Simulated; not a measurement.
# BiBrO: the cost of one run

Method: DFT, r2SCAN, no spin polarisation, plane waves, PAW.

### 1 The structure

It takes space group P4/nmm (No. 129, tetragonal). The conventional cell has a = 3.964 Å, b = 3.964 Å, c = 8.730 Å, α = 90.00°, β = 90.00°, γ = 90.00°. Around Bi (site symmetry 4mm) lie 4 O at 2.31 Å and 4 Br at 3.33 Å. Around O (site symmetry -4m2) lie 4 Bi at 2.31 Å. Br (site symmetry 4mm) has 4 Bi at 3.33 Å as nearest neighbours.

The coordinates stand in the input below.

It starts from an earlier solution of the starting cell (checkpoint.read).

### 2 The relaxation

input.yaml reads:

```yaml
crystal:
  lattice:
    - [3.964111, 0.0, 0.0]
    - [0.0, 3.964111, 0.0]
    - [0.0, 0.0, 8.729844]
  atoms:
    - { symbol: Bi, position: [0.0, 0.5, 0.135] }
    - { symbol: Bi, position: [0.5, 0.0, 0.865] }
    - { symbol: O, position: [0.0, 0.0, 0.0] }
    - { symbol: O, position: [0.5, 0.5, 0.0] }
    - { symbol: Br, position: [0.0, 0.5, 0.66] }
    - { symbol: Br, position: [0.5, 0.0, 0.34] }
  symmetry: { tolerance: 0.0003 }
kpoints:
  mp_grid: { grid: [7, 7, 3], shift: [0, 0, 0] }
magnetization:
  spin_polarized: false
scf:
  occupations: { method: fermi_dirac }
  lower_state_search: "off"
hamiltonian:
  pseudopotentials: { kind: paw }
  xc: r2scan
basis:
  ecutwfc: 500
  fft_grid_basis: typed
relax:
  max_steps: 60
  cell: { p_target: 0.0 }
  f_tol: 0.03
output:
  forces: true
  stress: true
  eigenvalues: true
  bader: true
  populations: true
  elf: true
  write_potential: true
  volumetric_format: npy
  dos:
    e_range: [-12, 8]
    de: 0.05
    projected: { site_lists: { Bi: [Bi], Br: [Br], O: [O] } }
  write_density: true
checkpoint:
  read: saved_state
```

On the command line:

```sh
$ dft run input.yaml --threads 2 --pin off --max-ram 2560MiB --backend cpu --events-out ev --progress --plain --runs-dir out
```

What time and memory should one allow on 2 threads of an Arm CPU, shared host?

About 68 s, with a peak of 0.7 GiB.
